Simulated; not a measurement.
# CdBr: one candidate structure

Aim: relax CdBr from this start, nickel arsenide type (P6_3/mmc, No. 194), and see where it ends.

Program: an electronic-structure code. Level of theory: DFT PBE, scalar-relativistic, plane waves, PAW. These are calculated values, not measurements.

**1. The starting structure**

The structure is hexagonal, space group P6_3/mmc (No. 194). Conventional cell: a = 4.304 Å, b = 4.304 Å, c = 6.149 Å, α = 90.00°, β = 90.00°, γ = 120.00°. Cd (site symmetry -3m) is surrounded by 6 Br at 2.92 Å and 2 Cd at 3.07 Å. Br (site symmetry -6m2) is surrounded by 6 Cd at 2.92 Å.

Structure file:

```cif
data_structure
_symmetry_space_group_name_H-M 'P 1'
_symmetry_Int_Tables_number 1
_cell_length_a 4.3045
_cell_length_b 4.3045
_cell_length_c 6.1493
_cell_angle_alpha 90.000
_cell_angle_beta 90.000
_cell_angle_gamma 120.000
_cell_volume 98.67
loop_
_atom_site_label
_atom_site_type_symbol
_atom_site_fract_x
_atom_site_fract_y
_atom_site_fract_z
_atom_site_occupancy
Cd1 Cd 0.00000 0.00000 0.00000 1
Cd2 Cd 0.00000 0.00000 0.50000 1
Br1 Br 0.33333 0.66667 0.25000 1
Br2 Br 0.66667 0.33333 0.75000 1
```

This is candidate A: nickel arsenide type (P6_3/mmc, No. 194).

**2. Quick check of gap, pressure and forces (candidate A)**

File input.yaml:

```yaml
crystal:
  lattice:
    - [4.3044927022, 0.0, 0.0]
    - [-2.1522463511, 3.7278000305, 0.0]
    - [0.0, 0.0, 6.1492758045]
  atoms:
    - { symbol: Cd, position: [0.0, 0.0, 0.0] }
    - { symbol: Cd, position: [0.0, 0.0, 0.5] }
    - { symbol: Br, position: [0.3333333333, 0.6666666667, 0.25] }
    - { symbol: Br, position: [0.6666666667, 0.3333333333, 0.75] }
basis:
  ecutwfc: 420
kpoints:
  mp_grid: { grid: [6, 6, 4] }
hamiltonian:
  xc: pbe
scf:
  occupations: { method: gaussian, width: 0.1 }
  lower_state_search: "off"
output:
  forces: true
  stress: true
  eigenvalues: true
```

Launch:

```sh
> dft run input.yaml --threads 1 --pin off --max-ram 2560MiB --backend cpu --events-out ev --progress --plain --runs-dir out
```

The program printed, cut to the lines that bear on the results:

```text
Warning: RAYON_NUM_THREADS=1 ignored (pool sized by the plan → 1); use --threads N
[...]
Pseudopotentials: kind: paw
Pseudopotential: Cd, paw, valence charge 20, recommended cutoff 420 eV (normal), Cd.paw
Pseudopotential: Br, paw, valence charge 7, recommended cutoff 420 eV (normal), Br.paw
Functional definition: PBE
[...]
Crystal: 4 atoms, lattice volume = 98.673 Å³
Basis set: ecut = 420 eV, 1923 PW (Γ), exchange–correlation on 60×60×90 points (8 copies of the dense FFT grid, shifted against one another)
Bands: 33, of which v1, the nominal top of the filled ones, is band 27 counted from 1 (26 counted from 0)
Symmetry: 24 space group operations
Space group: P63/mmc (ITA 194), of the structure as read, at distance tolerance 4.6e-5 Å
[...]
SCF converged after 7 iterations
Free energy (F): -22075.639533 eV
[...]
E sigma→0 (E₀):  -22075.630713 eV
Entropy (-TS):   -0.017640 eV (-4.410 meV/atom)
Fermi energy:    10.072339 eV
[...]
--- Forces (eV/Å), atoms counted from 1 ---
  atom   1  Cd     0.00000000     0.00000000     0.00000000
  atom   2  Cd     0.00000000     0.00000000     0.00000000
  atom   3  Br    -0.00000000     0.00000000     0.00000000
  atom   4  Br    -0.00000000    -0.00000000     0.00000000
[...]
--- Stress (GPa, compression-positive) ---
        9.932850       0.000000       0.000000
        0.000000       9.932850       0.000000
        0.000000       0.000000      11.175676
  P = ⅓ Tr σ = 10.3471 GPa (103.471 kbar)
--- Band table (eV; the first three rows and the last of 21) ---
[...]
```

Run time: 1.8 s. Hardware: 1 thread of Intel Xeon 6975P-C (Granite Rapids), shared host; peak memory 0.39 GiB.

The probe gives pressure 10.3 GPa, largest force 0.00 eV/Å, gap on this mesh none (metal). Stress or forces are large, so a loose relaxation on a coarse mesh comes first.

**3. Coarse relaxation (candidate A)**

input.yaml: that of step 2 with these lines changed.

```diff
@@ -23 +23,6 @@
   eigenvalues: true
+relax:
+  adjacent_minimum: "off"
+  f_tol: 0.04
+  max_steps: 70
+  cell: { stress_tol: 0.4 }
```

Launch:

```sh
> dft run input.yaml --threads 1 --pin off --max-ram 2560MiB --backend cpu --events-out ev --progress --plain --runs-dir out
```

The program printed:

```text
Warning: RAYON_NUM_THREADS=1 ignored (pool sized by the plan → 1); use --threads N
Engine: dft, x86_64-unknown-linux-gnu
[... 4 set-up lines as earlier in the session ...]
  parameter kappa = 0.804
  parameter beta = 0.06672455060314922
  exchange = pbe_x(kappa = kappa, mu = beta*pi^2/3)
  correlation = pbe_c(beta = beta)
Crystal: 4 atoms, lattice volume = 98.673 Å³
Basis set: ecut = 420 eV, 1923 PW (Γ), exchange–correlation on 60×60×90 points (8 copies of the dense FFT grid, shifted against one another)
Bands: 33, of which v1, the nominal top of the filled ones, is band 27 counted from 1 (26 counted from 0)
[... 2 set-up lines as earlier in the session ...]
k-points: 21 of 144
Non-local potential: Cd, projectors of the file, l = 0: 3, l = 1: 2, l = 2: 2, l = 3: 1
Non-local potential: Br, projectors of the file, l = 0: 2, l = 1: 2, l = 2: 2
PAW form: soft (Blöchl's): semilocal exchange-correlation on the pseudo side does not see the compensation charge
PAW one-centre angular grid: Cd, 590 points (default); XC on 64 Gauss nodes
PAW one-centre angular grid: Br, 110 points (default); XC on 64 Gauss nodes
Initial density: superposition of atomic densities (neutral atoms: chi_scale 0, normalization atom), corrected by the library's trained network
Initial wavefunctions: pseudopotential atomic-orbital guess
Functional: x = pbe(κ = 0.804, μ = 0.2195149727645171), c = pbe(β = 0.06672455060314922)
SCF iter   1: F=—  HF=-22075.639423 eV  |F-HF|=—  |Δ(HF+E_count)|=         —  Δρ=2.36e-3  dr2=8.66e-3  ethr=1.77e-3  ⟨swp⟩=7.0  Hψ=2875  notcnv=0  defer=4
preconditioner: auto → LDOS  [metal: Δε(μ)=0.079 eV  Ē_g=11.754 eV  σ=0.100 eV  W_gap=0.42  n_scr=22 (ndim 8)  ℏωp=23.0 eV  f_vac=0.055  D(μ)=3.52/eV (n_scr^D=22)  β→1.0]
SCF iter   2: F=—  HF=-22075.639195 eV  |F-HF|=—  |Δ(HF+E_count)|=   2.28e-4  Δρ=8.63e-4  dr2=9.39e-4  ethr=1.60e-5  ⟨swp⟩=2.1  Hψ=1349  notcnv=0  defer=11
SCF iter   3: F=—  HF=-22075.639585 eV  |F-HF|=—  |Δ(HF+E_count)|=   3.90e-4  Δρ=6.41e-4  dr2=2.90e-4  ethr=1.74e-6  ⟨swp⟩=2.0  Hψ=1029  notcnv=0  defer=11
SCF iter   4: F=—  HF=-22075.639554 eV  |F-HF|=—  |Δ(HF+E_count)|=   3.07e-5  Δρ=3.25e-4  dr2=1.04e-4  ethr=5.37e-7  ⟨swp⟩=2.0  Hψ=1224  notcnv=0  defer=11
SCF iter   5: F=—  HF=-22075.639529 eV  |F-HF|=—  |Δ(HF+E_count)|=   2.55e-5  Δρ=8.04e-5  dr2=9.78e-6  ethr=1.93e-7  ⟨swp⟩=2.0  Hψ=1032  notcnv=0  defer=11
SCF iter   6: F=—  HF=-22075.639533 eV  |F-HF|=—  |Δ(HF+E_count)|=   4.52e-6  Δρ=1.83e-5  dr2=4.80e-7  ethr=1.81e-8  ⟨swp⟩=2.0  Hψ=1024  notcnv=0  defer=11
SCF iter   7: F=-22075.639533 eV  HF=-22075.639533 eV  |F-HF|=2.71e-9  |Δ(HF+E_count)|=   1.36e-7  Δρ=1.91e-6  dr2=4.82e-9  ethr=1.85e-10  ⟨swp⟩=9.6  Hψ=3330  notcnv=0
SCF 1 converged in 7 iterations: F = -22075.639533 eV  dr2 = 4.82e-9
relax step   1: F+E_penalty+E_count = -22075.63953310 eV  Δ(F+E_penalty+E_count) = +0.000e0 eV  max|allowed force component| = 1.850e-16 eV/Å  Δτ_max = 0.0000 Å  P = +10.347 GPa  Ω = 98.673 Å³  (7 SCF iters, dr2 threshold 1.00e-7 eV, accepted)
Crystal: 4 atoms, lattice volume = 112.541 Å³
Basis set: ecut = 420 eV, 2163 PW (Γ), exchange–correlation on 60×60×90 points (8 copies of the dense FFT grid, shifted against one another)
Initial density: handed on by an earlier stage of this run
Initial wavefunctions: those handed on with the density
iter 1 solved again at ethr=1.11e-4 eV; its pass at ethr=3.10e-3 eV (dr2=5.99e-2 eV) is discarded
SCF iter   1: F=—  HF=-22076.215553 eV  |F-HF|=—  |Δ(HF+E_count)|=         —  Δρ=4.31e-3  dr2=5.97e-2  ethr=1.11e-4  ⟨swp⟩=1.5  Hψ=3690  notcnv=0
preconditioner: auto → LDOS  [metal: Δε(μ)=0.062 eV  Ē_g=11.236 eV  σ=0.100 eV  W_gap=0.32  n_scr=22 (ndim 8)  ℏωp=21.6 eV  f_vac=0.084  D(μ)=4.14/eV (n_scr^D=34)  β→1.0]
SCF iter   2: F=—  HF=-22076.197392 eV  |F-HF|=—  |Δ(HF+E_count)|=   1.82e-2  Δρ=3.04e-3  dr2=1.47e-2  ethr=1.11e-4  ⟨swp⟩=2.0  Hψ=1050  notcnv=0
SCF iter   3: F=—  HF=-22076.197610 eV  |F-HF|=—  |Δ(HF+E_count)|=   2.18e-4  Δρ=3.36e-3  dr2=1.18e-2  ethr=2.73e-5  ⟨swp⟩=2.0  Hψ=1297  notcnv=0
SCF iter   4: F=—  HF=-22076.193233 eV  |F-HF|=—  |Δ(HF+E_count)|=   4.38e-3  Δρ=4.58e-4  dr2=1.24e-4  ethr=2.18e-5  ⟨swp⟩=2.7  Hψ=1147  notcnv=0  defer=1
SCF iter   5: F=—  HF=-22076.193379 eV  |F-HF|=—  |Δ(HF+E_count)|=   1.46e-4  Δρ=6.30e-5  dr2=2.79e-6  ethr=2.29e-7  ⟨swp⟩=2.1  Hψ=1193  notcnv=0  defer=1
SCF iter   6: F=-22076.193384 eV  HF=-22076.193384 eV  |F-HF|=4.91e-8  |Δ(HF+E_count)|=   4.99e-6  Δρ=1.20e-5  dr2=1.64e-7  ethr=7.41e-10  ⟨swp⟩=8.6  Hψ=3554  notcnv=0
SCF 2 converged in 6 iterations: F = -22076.193384 eV  dr2 = 1.64e-7
relax step   2: F+E_penalty+E_count = -22076.19338370 eV  Δ(F+E_penalty+E_count) = -5.539e-1 eV  max|allowed force component| = 1.480e-16 eV/Å  Δτ_max = 0.0000 Å  P = +3.251 GPa  Ω = 112.541 Å³  energy of the carried Pulay correction = -2.925e-3 eV  (6 SCF iters, dr2 threshold 4.00e-7 eV, accepted)
Crystal: 4 atoms, lattice volume = 120.250 Å³
Basis set: ecut = 420 eV, 2333 PW (Γ), exchange–correlation on 60×60×90 points (8 copies of the dense FFT grid, shifted against one another)
iter 1 solved again at ethr=3.29e-5 eV; its pass at ethr=3.10e-3 eV (dr2=1.77e-2 eV) is discarded
SCF iter   1: F=—  HF=-22076.296607 eV  |F-HF|=—  |Δ(HF+E_count)|=         —  Δρ=2.18e-3  dr2=1.67e-2  ethr=3.29e-5  ⟨swp⟩=2.0  Hψ=3538  notcnv=0
preconditioner: auto → LDOS  [metal: Δε(μ)=0.089 eV  Ē_g=11.063 eV  σ=0.100 eV  W_gap=0.46  n_scr=22 (ndim 8)  ℏωp=20.9 eV  f_vac=0.092  D(μ)=4.07/eV (n_scr^D=34)  β→1.0]
SCF iter   2: F=—  HF=-22076.291717 eV  |F-HF|=—  |Δ(HF+E_count)|=   4.89e-3  Δρ=1.69e-3  dr2=4.12e-3  ethr=3.09e-5  ⟨swp⟩=2.0  Hψ=1035  notcnv=0
SCF iter   3: F=—  HF=-22076.291762 eV  |F-HF|=—  |Δ(HF+E_count)|=   4.56e-5  Δρ=1.69e-3  dr2=3.33e-3  ethr=7.64e-6  ⟨swp⟩=2.0  Hψ=1204  notcnv=0
SCF iter   4: F=—  HF=-22076.290551 eV  |F-HF|=—  |Δ(HF+E_count)|=   1.21e-3  Δρ=2.10e-4  dr2=2.98e-5  ethr=6.17e-6  ⟨swp⟩=2.1  Hψ=1094  notcnv=0
SCF iter   5: F=—  HF=-22076.290593 eV  |F-HF|=—  |Δ(HF+E_count)|=   4.28e-5  Δρ=3.02e-5  dr2=8.08e-7  ethr=5.53e-8  ⟨swp⟩=2.1  Hψ=1159  notcnv=0
SCF iter   6: F=-22076.290595 eV  HF=-22076.290595 eV  |F-HF|=8.89e-9  |Δ(HF+E_count)|=   1.40e-6  Δρ=5.63e-6  dr2=4.89e-8  ethr=7.41e-10  ⟨swp⟩=7.6  Hψ=3494  notcnv=0
SCF 3 converged in 6 iterations: F = -22076.290595 eV  dr2 = 4.89e-8
relax step   3: F+E_penalty+E_count = -22076.29059477 eV  Δ(F+E_penalty+E_count) = -9.721e-2 eV  max|allowed force component| = 6.939e-17 eV/Å  Δτ_max = 0.0000 Å  P = +0.901 GPa  Ω = 120.250 Å³  energy of the carried Pulay correction = -4.352e-3 eV  (6 SCF iters, dr2 threshold 4.00e-7 eV, accepted)
[... from here on, the SCF cycles and remarks between the steps are left out ...]
relax step   4: F+E_penalty+E_count = -22076.30430391 eV  Δ(F+E_penalty+E_count) = -1.371e-2 eV  max|allowed force component| = 5.320e-17 eV/Å  Δτ_max = 0.0000 Å  P = +0.077 GPa  Ω = 123.609 Å³  energy of the carried Pulay correction = -4.932e-3 eV  (6 SCF iters, dr2 threshold 4.00e-7 eV, accepted)
relax step   5: F+E_penalty+E_count = -22076.32061045 eV  Δ(F+E_penalty+E_count) = -1.631e-2 eV  max|allowed force component| = 3.701e-17 eV/Å  Δτ_max = 0.0000 Å  P = -0.300 GPa  Ω = 124.749 Å³  energy of the carried Pulay correction = -5.111e-3 eV  (5 SCF iters, dr2 threshold 4.00e-7 eV, accepted)
relax step   6: F+E_penalty+E_count = -22076.34303905 eV  Δ(F+E_penalty+E_count) = -2.243e-2 eV  max|allowed force component| = 3.932e-17 eV/Å  Δτ_max = 0.0000 Å  P = -0.616 GPa  Ω = 124.191 Å³  energy of the carried Pulay correction = -4.992e-3 eV  (6 SCF iters, dr2 threshold 4.00e-7 eV, accepted)
relax step   7: F+E_penalty+E_count = -22076.34993615 eV  Δ(F+E_penalty+E_count) = -6.897e-3 eV  max|allowed force component| = 1.272e-17 eV/Å  Δτ_max = 0.0000 Å  P = -0.027 GPa  Ω = 120.877 Å³  energy of the carried Pulay correction = -4.410e-3 eV  (6 SCF iters, dr2 threshold 4.00e-7 eV, accepted)
relax step   8: F+E_penalty+E_count = -22076.38026614 eV  Δ(F+E_penalty+E_count) = -3.033e-2 eV  max|allowed force component| = 1.272e-17 eV/Å  Δτ_max = 0.0000 Å  P = +0.447 GPa  Ω = 120.877 Å³  stress off target by 1.13e0 GPa  SCF on the basis re-selected at this cell (its energy is not comparable with the rows above)  (6 SCF iters)
relax step   9: F+E_penalty+E_count = -22076.40528670 eV  Δ(F+E_penalty+E_count) = -2.502e-2 eV  max|allowed force component| = 5.667e-17 eV/Å  Δτ_max = 0.0000 Å  P = +0.161 GPa  Ω = 121.067 Å³  energy of the carried Pulay correction = -4.290e-5 eV  (6 SCF iters, dr2 threshold 4.00e-7 eV, accepted)
relax step  10: F+E_penalty+E_count = -22076.41436956 eV  Δ(F+E_penalty+E_count) = -9.083e-3 eV  max|allowed force component| = 2.833e-17 eV/Å  Δτ_max = 0.0000 Å  P = -0.010 GPa  Ω = 120.245 Å³  energy of the carried Pulay correction = +1.035e-4 eV  (5 SCF iters, dr2 threshold 4.00e-7 eV, accepted)
Basis set: ecut = 420 eV, 2301 PW (Γ), exchange–correlation on 60×60×108 points (8 copies of the dense FFT grid, shifted against one another)
iter 1 solved again at ethr=9.39e-8 eV; its pass at ethr=3.10e-3 eV (dr2=5.07e-5 eV) is discarded
SCF iter   1: F=—  HF=-22076.414033 eV  |F-HF|=—  |Δ(HF+E_count)|=         —  Δρ=1.15e-4  dr2=2.46e-6  ethr=9.39e-8  ⟨swp⟩=4.1  Hψ=4959  notcnv=0
preconditioner: auto → LDOS  [metal: Δε(μ)=0.067 eV  Ē_g=11.023 eV  σ=0.100 eV  W_gap=0.36  n_scr=34 (ndim 8)  ℏωp=20.9 eV  f_vac=0.055  D(μ)=3.71/eV (n_scr^D=34)  β→1.0]
SCF iter   2: F=—  HF=-22076.414041 eV  |F-HF|=—  |Δ(HF+E_count)|=   8.44e-6  Δρ=2.51e-5  dr2=4.58e-7  ethr=4.55e-9  ⟨swp⟩=2.3  Hψ=1270  notcnv=0
SCF iter   3: F=—  HF=-22076.414041 eV  |F-HF|=—  |Δ(HF+E_count)|=   7.87e-8  Δρ=1.81e-5  dr2=2.57e-7  ethr=8.47e-10  ⟨swp⟩=2.5  Hψ=1333  notcnv=0
SCF iter   4: F=—  HF=-22076.414041 eV  |F-HF|=—  |Δ(HF+E_count)|=   7.87e-8  Δρ=6.09e-6  dr2=3.04e-8  ethr=4.76e-10  ⟨swp⟩=2.1  Hψ=984  notcnv=0
SCF iter   5: F=-22076.414041 eV  HF=-22076.414041 eV  |F-HF|=1.88e-9  |Δ(HF+E_count)|=   9.04e-9  Δρ=1.60e-6  dr2=2.28e-9  ethr=4.74e-12  ⟨swp⟩=4.4  Hψ=3286  notcnv=0
SCF 11 converged in 5 iterations: F = -22076.414041 eV  dr2 = 2.28e-9
relax step  11: F+E_penalty+E_count = -22076.41404130 eV  Δ(F+E_penalty+E_count) = +3.283e-4 eV  max|allowed force component| = 2.631e-17 eV/Å  Δτ_max = 0.0000 Å  P = -0.010 GPa  Ω = 120.245 Å³  stress off target by 2.45e-2 GPa  SCF on the basis re-selected at this cell (its energy is not comparable with the rows above)  (5 SCF iters)
basis re-selected at this cell: Δ(F+E_penalty+E_count) = +3.283e-4 eV, ΔP = +0.000 GPa vs the last step (what re-selecting the basis moved, of the pressure what is left beyond the Pulay correction that the steps carried, after the strain that the cell walked since its last selection, with what the two solves' SCF thresholds leave and, on support functions, any second-order correction that the steps lacked; it is no measure of the basis error at this ecutwfc). The dense FFT grid was sized anew with the basis: this SCF ran on 30×30×54 points, the steps before it on 30×30×50, so part of this shift can come from that change (see relax.cell in the input reference). This SCF's stress stands 2.45e-2 GPa from its target on what of the cell is left free (relax.cell.stress_tol is 4.00e-1 GPa) and its largest allowed force component is 2.63e-17 eV/Å (relax.f_tol is 4.00e-2 eV/Å): within both
SCF converged after 5 iterations
Free energy (F): -22076.414041 eV
Harris-Foulkes:  -22076.414041 eV  (|F-HF|=1.88e-9)
Internal energy: -22076.395513 eV  (E = F + TS)
E sigma→0 (E₀):  -22076.404777 eV
Entropy (-TS):   -0.018529 eV (-4.632 meV/atom)
Fermi energy:    7.025885 eV
--- Per-component energies (eV) ---
  E_band       = -1073.725084
  E_kinetic    = 1274.285474
  E_local      = -8338.909046  (includes V_loc(G=0)·N_el)
  E_nonlocal   = 207.416720
  E_hartree    = 3768.248054
  E_xc         = -878.764180
  E_vxc        = -645.475712  (∫ρ·V_xc dr)
  E_paw        = -12661.930843  (= ΣΔE_a)
  E_vpaw       = -1107.533870  (= ΣTr[D̂ρ^β])
  E_aug_tail   = 0.000028  (compensation charges beyond the density's cutoff)
  E_ewald      = -5446.741720
  E_smearing   = -0.018529  (= −TS)
  E_closure    = -0.000000  (closes the sum)
  Σ components = -22076.414041   (vs F -22076.414041, Δ=0.00e0)
--- Forces (eV/Å), atoms counted from 1 ---
  atom   1  Cd     0.00000000     0.00000000     0.00000000
  atom   2  Cd     0.00000000     0.00000000     0.00000000
  atom   3  Br    -0.00000000    -0.00000000    -0.00000000
  atom   4  Br     0.00000000     0.00000000     0.00000000
  max |Σ_I F_I| component: 1.16e-18 eV/Å
--- Stress (GPa, compression-positive) ---
       -0.002864      -0.000000       0.000000
       -0.000000      -0.002864      -0.000000
        0.000000      -0.000000      -0.024461
  P = ⅓ Tr σ = -0.0101 GPa (-0.101 kbar)
--- Band table (eV; the first three rows and the last of 21) ---
  k-point 0: bands = ["-95.4767", "-95.4767", "-56.5447", "-56.5447", "-56.5446", "-56.5446", "-56.5410", "-56.5405", "-8.8055", "-8.6425", "-1.5025", "-1.5025", "-1.4911", "-1.4048", "-1.4048", "-1.3796", "-1.3796", "-1.3735", "-1.3198", "-1.3198", "1.1089", "3.3665", "3.9861", "3.9861", "4.2422", "4.2422", "4.4078", "8.8299", "8.9517", "12.4212", "12.4212", "13.2350", "13.5458"]
  k-point 1: bands = ["-95.4767", "-95.4767", "-56.5447", "-56.5447", "-56.5446", "-56.5446", "-56.5409", "-56.5406", "-8.7825", "-8.6673", "-1.4864", "-1.4864", "-1.4717", "-1.4163", "-1.4163", "-1.3877", "-1.3733", "-1.3733", "-1.3320", "-1.3320", "1.2936", "2.6601", "4.0247", "4.0247", "4.2058", "4.2058", "5.2599", "7.7522", "9.9585", "12.2742", "12.4864", "12.4864", "13.1744"]
  k-point 2: bands = ["-95.4767", "-95.4767", "-56.5446", "-56.5446", "-56.5446", "-56.5446", "-56.5408", "-56.5408", "-8.7258", "-8.7258", "-1.4491", "-1.4491", "-1.4491", "-1.4491", "-1.4272", "-1.4272", "-1.3556", "-1.3556", "-1.3556", "-1.3556", "1.8336", "1.8336", "4.1163", "4.1163", "4.1163", "4.1163", "6.5164", "6.5164", "11.0602", "11.0602", "12.7247", "12.7247", "12.7247"]
  k-point 20: bands = ["-95.4767", "-95.4767", "-56.5449", "-56.5449", "-56.5449", "-56.5449", "-56.5407", "-56.5407", "-8.5180", "-8.5180", "-1.5290", "-1.5290", "-1.3761", "-1.3761", "-1.3624", "-1.3624", "-1.3504", "-1.3504", "-1.2941", "-1.2941", "2.0925", "2.0925", "2.5576", "2.5576", "3.7858", "3.7858", "7.3070", "7.3070", "9.2787", "9.2787", "12.1653", "12.1653", "12.2547"]
--- Relaxed structure (9 steps of the walk, 9 accepted, 2 SCFs on fresh bases) ---
  F+E_penalty+E_count = -22076.41404130 eV   max|allowed force component| = 2.631e-17 eV/Å   (the final SCF, on the basis selected at the relaxed cell)
  cell:  # Å, volume = 120.2452 Å³
    - [4.194544642276235, 0.0, 0.0]
    - [-2.0972723211381177, 3.6325822175191305, 0.0]
    - [0.0, 0.0, 7.891641324040182]
  atoms:
    - { symbol: Cd, position: [3.283014637490755e-35, 4.344348920286628e-34, -1.7538115417736655e-36] }
    - { symbol: Cd, position: [2.585089896039049e-35, 5.146216977422224e-34, 0.5] }
    - { symbol: Br, position: [0.33333333333333326, 0.6666666666666665, 0.25] }
    - { symbol: Br, position: [0.6666666666666665, 0.33333333333333326, 0.7499999999999999] }
```

Run time: 22 s. Hardware: 1 thread of Intel Xeon 6975P-C (Granite Rapids), shared host; peak memory 0.43 GiB.

The steps of the relaxation:

| step | E - E(step 1) (eV/cell) | largest force component (eV/Å) | pressure (GPa) | volume (Å³) |
| --- | --- | --- | --- | --- |
| 1 | 0.0000 | 0.0000 | 10.35 | 98.67 |
| 2 | -0.5539 | 0.0000 | 3.25 | 112.54 |
| 3 | -0.6511 | 0.0000 | 0.90 | 120.25 |
| 4 | -0.6648 | 0.0000 | 0.08 | 123.61 |
| 5 | -0.6811 | 0.0000 | -0.30 | 124.75 |
| 6 | -0.7035 | 0.0000 | -0.62 | 124.19 |
| 7 | -0.7104 | 0.0000 | -0.03 | 120.88 |
| 8 | -0.7407 | 0.0000 | 0.45 | 120.88 |
| 9 | -0.7658 | 0.0000 | 0.16 | 121.07 |
| 10 | -0.7748 | 0.0000 | -0.01 | 120.25 |
| 11 | -0.7745 | 0.0000 | -0.01 | 120.25 |

Step 1 is the start. Steps 8, 11 each repeat the geometry before them on a plane-wave basis chosen anew, so the energy can jump there without any move.

|  | before | after | change |
| --- | --- | --- | --- |
| a (Å) | 4.304 | 4.195 | -2.6 % |
| b (Å) | 4.304 | 4.195 | -2.6 % |
| c (Å) | 6.149 | 7.892 | +28.3 % |
| volume (Å³/atom) | 24.67 | 30.06 | +21.9 % |
| shortest distance (Å) | 2.922 | 3.124 | +6.9 % |
| space group (0.01 Å) | P6_3/mmc | P6_3/mmc | same |

The run keeps the 24 symmetry operations of the start, so it could not have lowered the symmetry.

(Part 1 of 4 ends here.)
